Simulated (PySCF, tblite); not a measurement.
# C8H13Al: geometry, infrared bands and NMR shifts

Aim: predict the infrared bands and NMR shifts of C8H13Al (`C#C[C]1([AlH][CH2]C)CCC1`).

Programs: tblite 0.8.0 and PySCF 2.14.0, with density-fitted response routines of our own. Each step states its level of theory. These are calculated values for one molecule in the gas phase, unless marked as measured. Atoms count from 0, in the outputs and in this text.

## 1. The starting structure

22 atoms, charge 0, multiplicity 1; geometry from: force field or distance geometry start.

Bonds of the start (Å): C0–C1 1.20, C1–C2 1.48, C2–Al3 1.99, Al3–C4 2.01, C4–C5 1.50, C2–C6 1.52, C6–C7 1.52, C7–C8 1.52, C8–C2 1.49, C0–H9 1.07, Al3–H10 1.60, C4–H11 1.10, C4–H12 1.11, C5–H13 1.11, C5–H14 1.13, C5–H15 1.12, C6–H16 1.12, C6–H17 1.09, C7–H18 1.12, C7–H19 1.11, C8–H20 1.09, C8–H21 1.13.

## 2. Geometry optimisation with GFN2-xTB

Job settings and geometry (Å):

```
{"job": {"kind": "relax", "xc": "GFN2-xTB", "basis": "xTB"}, "charge": 0, "multiplicity": 1}
C     -0.221400     2.768800    -0.948800
C     -0.581900     1.685800    -0.574300
C     -0.978600     0.355900    -0.072500
Al     0.404300    -0.522000     1.060200
C      2.161100    -0.829000     0.142300
C      3.282000    -0.113700     0.841300
C     -1.244700    -0.548200    -1.259400
C     -2.534000    -0.936900    -0.564000
C     -2.390500     0.241800     0.391800
H      0.078300     3.736600    -1.301800
H      0.352600    -0.460700     2.658900
H      2.333800    -1.919700     0.178900
H      2.112100    -0.459300    -0.901100
H      3.913300     0.493800     0.156300
H      2.849500     0.565500     1.636800
H      3.961400    -0.808300     1.405300
H     -0.555600    -1.434400    -1.310100
H     -1.347100    -0.056300    -2.225000
H     -2.470700    -1.871900     0.042900
H     -3.453700    -0.874700    -1.191100
H     -2.598200    -0.035800     1.428500
H     -3.082300     1.042200     0.003400
```

Command:

```console
$ OMP_NUM_THREADS=1 python probes_run.py task.json out
```

One launch serves the whole session: the jobs run in the order shown.

The log of the run:

```text
step      E/eV     max force
  0    -671.42344    2.790
  1    -671.72275    1.951
  2    -671.72810    5.092
  3    -671.86522    0.679
  4    -671.92023    0.762
  5    -671.99194    0.877
  6    -672.00507    0.326
  7    -672.01175    0.152
  8    -672.01466    0.237
  9    -672.01802    0.164
 10    -672.02013    0.098
 11    -672.02212    0.098
 12    -672.02392    0.136
 13    -672.02581    0.116
 14    -672.02770    0.126
 15    -672.02959    0.104
 16    -672.03137    0.109
 17    -672.03303    0.118
 18    -672.03449    0.101
 19    -672.03571    0.076
 20    -672.03685    0.088
 21    -672.03813    0.118
 22    -672.03972    0.128
 23    -672.04156    0.107
 24    -672.04346    0.080
 25    -672.04548    0.096
 26    -672.04812    0.164
 27    -672.05190    0.214
 28    -672.05700    0.214
 29    -672.06305    0.211
 30    -672.06937    0.183
 31    -672.07561    0.223
 32    -672.08231    0.228
 33    -672.08890    0.211
 34    -672.09389    0.193
 35    -672.09267    0.375
 36    -672.10097    0.146
 37    -672.10385    0.121
 38    -672.11234    0.137
 39    -672.11529    0.133
 40    -672.11933    0.150
 41    -672.12184    0.118
 42    -672.12431    0.129
 43    -672.12683    0.148
 44    -672.12976    0.133
 45    -672.13312    0.144
 46    -672.13641    0.172
 47    -672.14027    0.153
 48    -672.14372    0.150
 49    -672.14795    0.171
 50    -672.15161    0.157
 51    -672.15608    0.141
 52    -672.15838    0.160
 53    -672.16115    0.124
 54    -672.16294    0.102
 55    -672.16635    0.109
 56    -672.16738    0.082
 57    -672.16858    0.068
 58    -672.16941    0.079
 59    -672.17064    0.074
 60    -672.17170    0.075
 61    -672.17249    0.062
 62    -672.17306    0.055
 63    -672.17364    0.068
 64    -672.17424    0.060
 65    -672.17476    0.050
 66    -672.17519    0.044
 67    -672.17563    0.052
 68    -672.17617    0.058
 69    -672.17673    0.057
 70    -672.17722    0.046
 71    -672.17764    0.044
 72    -672.17811    0.049
 73    -672.17869    0.076
 74    -672.17935    0.086
 75    -672.17995    0.063
 76    -672.18041    0.050
 77    -672.18083    0.047
 78    -672.18133    0.060
 79    -672.18194    0.066
 80    -672.18256    0.054
 81    -672.18305    0.048
 82    -672.18345    0.048
 83    -672.18386    0.065
 84    -672.18435    0.074
 85    -672.18490    0.067
 86    -672.18548    0.049
 87    -672.18596    0.047
 88    -672.18650    0.057
 89    -672.18714    0.071
 90    -672.18794    0.057
 91    -672.18884    0.055
 92    -672.18987    0.068
 93    -672.19096    0.085
 94    -672.19223    0.083
 95    -672.19335    0.111
 96    -672.19487    0.072
 97    -672.19603    0.063
 98    -672.19705    0.062
 99    -672.19747    0.040
100    -672.19785    0.028
101    -672.19806    0.032
102    -672.19830    0.038
103    -672.19845    0.026
104    -672.19854    0.036
105    -672.19860    0.023
106    -672.19868    0.021
107    -672.19886    0.027
108    -672.19902    0.033
109    -672.19920    0.061
110    -672.19943    0.049
111    -672.19972    0.064
112    -672.20022    0.051
113    -672.20063    0.054
114    -672.20130    0.068
115    -672.20183    0.059
116    -672.20224    0.049
117    -672.20255    0.037
118    -672.20282    0.031
119    -672.20301    0.025
120    -672.20311    0.015
121    -672.20316    0.013
122    -672.20319    0.012
123    -672.20323    0.012
124    -672.20327    0.012
125    -672.20331    0.014
126    -672.20335    0.013
127    -672.20339    0.012
128    -672.20344    0.015
129    -672.20351    0.021
130    -672.20361    0.026
131    -672.20375    0.029
132    -672.20394    0.032
133    -672.20425    0.042
134    -672.20474    0.047
135    -672.20541    0.059
136    -672.20609    0.066
137    -672.20656    0.048
138    -672.20681    0.029
139    -672.20693    0.054
140    -672.20718    0.028
141    -672.20746    0.026
142    -672.20778    0.024
143    -672.20802    0.029
144    -672.20814    0.021
145    -672.20824    0.024
146    -672.20833    0.029
147    -672.20849    0.034
148    -672.20869    0.048
149    -672.20897    0.050
150    -672.20930    0.043
151    -672.20965    0.047
152    -672.20996    0.051
153    -672.21024    0.048
154    -672.21053    0.040
155    -672.21100    0.039
156    -672.21156    0.046
157    -672.21205    0.044
158    -672.21240    0.040
159    -672.21261    0.032
160    -672.21277    0.033
161    -672.21293    0.034
162    -672.21306    0.041
163    -672.21321    0.032
164    -672.21334    0.026
165    -672.21352    0.023
166    -672.21359    0.022
167    -672.21371    0.027
168    -672.21385    0.028
169    -672.21406    0.034
170    -672.21436    0.047
171    -672.21478    0.066
172    -672.21529    0.052
173    -672.21582    0.049
174    -672.21628    0.055
175    -672.21665    0.046
176    -672.21690    0.052
177    -672.21719    0.087
178    -672.21745    0.033
179    -672.21767    0.035
180    -672.21784    0.036
181    -672.21798    0.042
182    -672.21809    0.025
183    -672.21815    0.020
184    -672.21820    0.019
185    -672.21825    0.023
186    -672.21832    0.027
187    -672.21838    0.023
188    -672.21844    0.017
189    -672.21849    0.021
190    -672.21854    0.021
191    -672.21858    0.020
192    -672.21863    0.015
193    -672.21868    0.012
194    -672.21872    0.017
195    -672.21875    0.013
196    -672.21878    0.014
197    -672.21881    0.014
198    -672.21884    0.011
199    -672.21886    0.011
200    -672.21888    0.011
201    -672.21890    0.012
202    -672.21893    0.015
203    -672.21898    0.015
204    -672.21903    0.011
205    -672.21906    0.009
```

Step by step: (not every step is listed)

```csv
step,energy from step 0 (eV),largest force (eV/Å)
0,0.0000,2.7899
1,-0.2993,1.9512
2,-0.3047,5.0924
3,-0.4418,0.6794
4,-0.4968,0.7618
5,-0.5685,0.8770
6,-0.5816,0.3259
7,-0.5883,0.1519
8,-0.5912,0.2370
27,-0.6285,0.2139
46,-0.7130,0.1719
65,-0.7513,0.0500
84,-0.7609,0.0739
103,-0.7750,0.0258
122,-0.7797,0.0117
141,-0.7840,0.0256
160,-0.7893,0.0330
179,-0.7942,0.0354
198,-0.7954,0.0112
200,-0.7954,0.0114
201,-0.7955,0.0115
202,-0.7955,0.0149
203,-0.7955,0.0148
204,-0.7956,0.0110
205,-0.7956,0.0087
```

Distances of close pairs at the start and the end, largest changes first:

```csv
bond,before (Å),after (Å),change (Å)
C2–C8,1.491,1.554,+0.064
Al3–H10,1.601,1.553,-0.047
C2–C6,1.516,1.557,+0.042
C5–H14,1.132,1.091,-0.041
C1–C2,1.476,1.435,-0.040
C8–H21,1.127,1.089,-0.038
C4–C5,1.502,1.540,+0.038
C2–Al3,1.992,2.028,+0.036
```

The final coordinates are the input of the step that follows.

## 3. Infrared spectrum with GFN2-xTB

Job settings and geometry (Å):

```
{"job": {"kind": "ir", "xc": "GFN2-xTB", "basis": "xTB"}, "charge": 0, "multiplicity": 1}
C     -0.990780     3.113849    -1.425653
C     -0.962658     2.017032    -0.939691
C     -0.966724     0.692797    -0.385870
Al     0.555890    -0.070798     0.713913
C      2.353170    -0.622557     0.036241
C      3.282700    -0.733958     1.258780
C     -1.355786    -0.444746    -1.375850
C     -2.188785    -1.054846    -0.250515
C     -2.213096     0.300025     0.455632
H     -0.985075     4.078973    -1.836871
H      0.205617    -0.263876     2.214861
H      2.375626    -1.577226    -0.509224
H      2.769796     0.115073    -0.666386
H      4.285846    -1.054881     0.977333
H      3.362481     0.227537     1.767585
H      2.886044    -1.450827     1.978962
H     -0.543386    -1.057659    -1.780222
H     -1.970530    -0.081187    -2.199433
H     -1.591289    -1.775761     0.323668
H     -3.142140    -1.509766    -0.513892
H     -2.083574     0.280385     1.545221
H     -3.093757     0.891803     0.209778
```

The log of the run:

```text
mode    cm-1     km/mol
  1      20.1      1.38
  2      29.9      0.05
  3      62.9      0.14
  4      84.1      1.09
  5     108.6      0.41
  6     139.4      1.98
  7     142.2      0.30
  8     159.5      0.43
  9     204.8     11.16
 10     260.6      0.36
 11     374.1     10.25
 12     396.7     49.27
 13     450.1      5.23
 14     486.3     13.04
 15     556.1    111.27
 16     589.8     33.81
 17     610.1     16.95
 18     644.9    121.89
 19     658.2     13.56
 20     681.7    310.65
 21     796.3     15.60
 22     842.6      0.22
 23     897.0      1.87
 24     899.3      1.16
 25     960.5     21.96
 26     986.2      2.10
 27    1022.6      8.68
 28    1024.4      0.59
 29    1029.7      3.71
 30    1034.1      1.03
 31    1101.6      0.32
 32    1165.3      9.53
 33    1171.3      1.14
 34    1177.7      2.65
 35    1206.7      4.03
 36    1220.1      0.12
 37    1221.0      2.58
 38    1245.6      0.59
 39    1260.0      0.11
 40    1406.9      0.38
 41    1454.5      0.94
 42    1457.6      1.57
 43    1462.8      0.28
 44    1482.0      0.22
 45    1497.8      0.93
 46    1499.1      2.37
 47    1730.0    335.10
 48    2258.5     53.57
 49    2856.1     32.53
 50    2874.9     20.51
 51    2878.5     18.68
 52    2888.4     83.17
 53    2909.6     68.32
 54    2983.6     19.96
 55    2983.9     49.55
 56    2987.8     53.59
 57    2991.3     27.96
 58    2999.8     51.60
 59    3000.8     80.38
 60    3389.6      0.93
```

The strongest bands and the atoms that carry them (share of the mass-weighted mode):

```csv
cm⁻¹,km/mol,atoms
556,111.3,"H12 28 %, H11 25 %, C4 16 %, H10 13 %"
645,121.9,"H9 31 %, H10 24 %"
682,310.6,"H10 43 %, Al3 23 %"
1730,335.1,H10 96 %
2888,83.2,"H20 55 %, H18 30 %"
2910,68.3,H16 85 %
2988,53.6,"H13 51 %, H14 36 %"
3001,80.4,"H19 56 %, H21 29 %"
```

## 4. Shielding tensors: PBE0/pcSseg-1

Same as in step 3 but for these lines:

```diff
@@ -1,2 +1,2 @@
-{"job": {"kind": "ir", "xc": "GFN2-xTB", "basis": "xTB"}, "charge": 0, "multiplicity": 1}
+{"job": {"kind": "nmr", "xc": "PBE0", "basis": "pcSseg-1"}, "charge": 0, "multiplicity": 1}
 C     -0.990780     3.113849    -1.425653
```

With the program's defaults for keys left out, this is: GIAO PBE0/pcSseg-1 NMR shielding, non-relativistic, gas phase.

The log of the run:

```text
coarse grid: 18376 points
cycle   1  E = -554.3050844974  dE =  9.634e-01  |g| = 5.430e-01  |ddm| = 4.356e+00
cycle   2  E = -554.2944730615  dE =  1.061e-02  |g| = 5.886e-01  |ddm| = 1.279e+00
cycle   3  E = -554.3866526289  dE = -9.218e-02  |g| = 6.725e-02  |ddm| = 6.445e-01
cycle   4  E = -554.3872930606  dE = -6.404e-04  |g| = 4.419e-02  |ddm| = 9.348e-02
cycle   5  E = -554.3877067397  dE = -4.137e-04  |g| = 1.810e-02  |ddm| = 4.735e-02
cycle   6  E = -554.3877872581  dE = -8.052e-05  |g| = 3.519e-03  |ddm| = 1.813e-02
cycle   7  E = -554.3877905040  dE = -3.246e-06  |g| = 5.104e-04  |ddm| = 4.909e-03
final grid: 171392 points
cycle   8  E = -554.4430896817  dE = -4.455e-05  |g| = 9.187e-03  |ddm| = 5.918e-02
cycle   9  E = -554.4430762039  dE =  1.348e-05  |g| = 1.177e-02  |ddm| = 2.065e-02
cycle  10  E = -554.4431108643  dE = -3.466e-05  |g| = 2.201e-03  |ddm| = 1.238e-02
cycle  11  E = -554.4431120266  dE = -1.162e-06  |g| = 4.699e-04  |ddm| = 1.981e-03
cycle  12  E = -554.4431120781  dE = -5.142e-08  |g| = 1.245e-04  |ddm| = 6.075e-04
cycle  13  E = -554.4431120819  dE = -3.861e-09  |g| = 2.830e-05  |ddm| = 1.773e-04
cycle  14  E = -554.4431120821  dE = -1.853e-10  |g| = 7.932e-06  |ddm| = 3.840e-05
converged SCF energy = -554.4431120821

GIAO shielding tensors (ppm)
atom      isotropic    diamagn.    paramagn.     s11        s22        s33       span
  0 C      112.945     260.205    -147.259     45.147     58.555    235.134    189.987
  1 C       92.233     248.321    -156.088    -17.073     -5.930    299.701    316.774
  2 C      164.608     251.575     -86.967    148.346    159.855    185.623     37.277
  3 Al     271.835     797.042    -525.206    208.502    297.924    309.079    100.577
  4 C      179.472     252.330     -72.858    170.426    178.623    189.366     18.941
  5 C      175.028     244.068     -69.040    167.644    172.517    184.922     17.278
  6 C      151.448     247.050     -95.602    137.812    141.476    175.055     37.243
  7 C      163.817     252.838     -89.021    154.033    167.454    169.963     15.929
  8 C      150.151     249.609     -99.458    135.160    142.600    172.694     37.534
  9 H       30.015      34.996      -4.981     24.974     25.298     39.773     14.798
 10 H       26.253      30.506      -4.253     23.305     25.664     29.790      6.485
 11 H       30.857      31.850      -0.993     25.815     30.076     36.680     10.864
 12 H       30.825      32.077      -1.251     25.986     30.123     36.367     10.381
 13 H       29.988      25.837       4.152     24.818     27.768     37.379     12.561
 14 H       30.554      28.254       2.300     26.045     28.860     36.758     10.713
 15 H       30.321      28.155       2.166     25.887     28.694     36.381     10.493
 16 H       29.350      31.096      -1.746     25.239     28.381     34.429      9.191
 17 H       29.404      31.576      -2.172     27.014     27.801     33.398      6.384
 18 H       30.406      31.078      -0.672     27.783     28.901     34.535      6.752
 19 H       29.741      29.340       0.401     25.327     26.398     37.499     12.172
 20 H       28.917      30.175      -1.259     25.209     27.165     34.376      9.168
 21 H       29.270      31.572      -2.303     26.774     27.718     33.318      6.544
```

Wall time 90 s (1 thread of Arm Neoverse N1, shared host); peak memory 0.95 GiB.

Shifts follow as δ = σ(reference) − σ, with reference shieldings (ppm) from runs at the same level and on the same kind of geometry: 1H TMS 31.72, 13C TMS 186.9, 27Al AlH4- 490.0. The references are single molecules in the gas phase. Shifts against hydride references such as AlH4− lie on their own scale. Atoms listed in one row are averaged.

```csv
atoms,environment,σ (ppm),δ (ppm)
C1,alkyne carbon,92.2,94.7
C0,terminal alkyne carbon,112.9,74.0
"C6, C8",sp3 CH2 in a ring,150.8,36.1
C7,sp3 CH2 in a ring,163.8,23.1
C2,propargylic fully substituted sp3 carbon bonded to Al,164.6,22.3
C5,methyl carbon,175.0,11.9
C4,sp3 CH2 bonded to Al,179.5,7.5
H10,hydrogen on an aluminium bonded to 2 C,26.25,5.46
"H16, H20",hydrogen on an sp3 CH2 in a ring,29.13,2.58
"H17, H21",hydrogen on an sp3 CH2 in a ring,29.34,2.38
H19,hydrogen on an sp3 CH2 in a ring,29.74,1.98
H9,hydrogen on a terminal alkyne carbon,30.02,1.70
"H13, H14, H15",hydrogen on a methyl carbon,30.29,1.43
H18,hydrogen on an sp3 CH2 in a ring,30.41,1.31
"H11, H12",hydrogen on an sp3 CH2 bonded to Al,30.84,0.88
Al3,"aluminium bonded to 2 C, H",271.8,218.1
```

Charges from the same density, by scheme (e):

```csv
atoms,Mulliken,IAO,Hirshfeld,ESP fit
C0,-0.46,-0.29,-0.15,-0.42
C1,0.52,-0.02,-0.05,-0.08
C2,-0.89,-0.30,-0.11,-0.18
Al3,1.00,0.90,0.54,0.87
C4,-0.66,-0.61,-0.21,-0.28
C5,-0.30,-0.40,-0.12,-0.05
"C6, C8",-0.07,-0.25,-0.07,-0.13
C7,-0.27,-0.26,-0.07,-0.10
```

Mayer bond orders: C0–C1 2.38, C1–C2 1.04, C2–Al3 0.67, Al3–C4 0.85, C4–C5 1.02, C2–C6 0.95, C6–C7 1.00, C7–C8 1.01, C8–C2 0.94.

Ring of atoms C2, C6, C7, C8: NICS(0) -3.3, NICS(1) -2.0, NICS(1)zz 2.5 ppm (means of both faces; NICS(1) differs between them: -3.2 and -0.8).

## 5. Outcome

| quantity | value |
| --- | --- |
| strongest single infrared mode (GFN2-xTB) | 1730 cm⁻¹, 335 km/mol |
| zero-point energy (GFN2-xTB) | 110.0 kcal/mol |
| 13C shifts against TMS (PBE0/pcSseg-1, means over atoms taken as alike) | 94.7, 74.0, 36.1, 23.1, 22.3, 11.9, 7.5 ppm |
| 1H shifts against TMS (PBE0/pcSseg-1, means over atoms taken as alike) | 5.46, 2.58, 2.38, 1.98, 1.70, 1.43, 1.31, 0.88 ppm |
| 27Al shifts against AlH4- (PBE0/pcSseg-1) | 218.1 ppm |

The optimisation took 205 steps and gained 0.796 eV; among the close pairs (by a distance rule), C2–C8 changed most, from 1.491 to 1.554 Å. All 60 modes are real, so the xTB geometry is a minimum. The strongest single mode, at 1730 cm⁻¹, moves mainly H10. Unscaled tight-binding wavenumbers are off by several per cent, some by more. Its intensities can rank the bands wrongly. At PBE0/pcSseg-1: The largest span, 317 ppm, is at C1, where the paramagnetic term is -156 ppm.
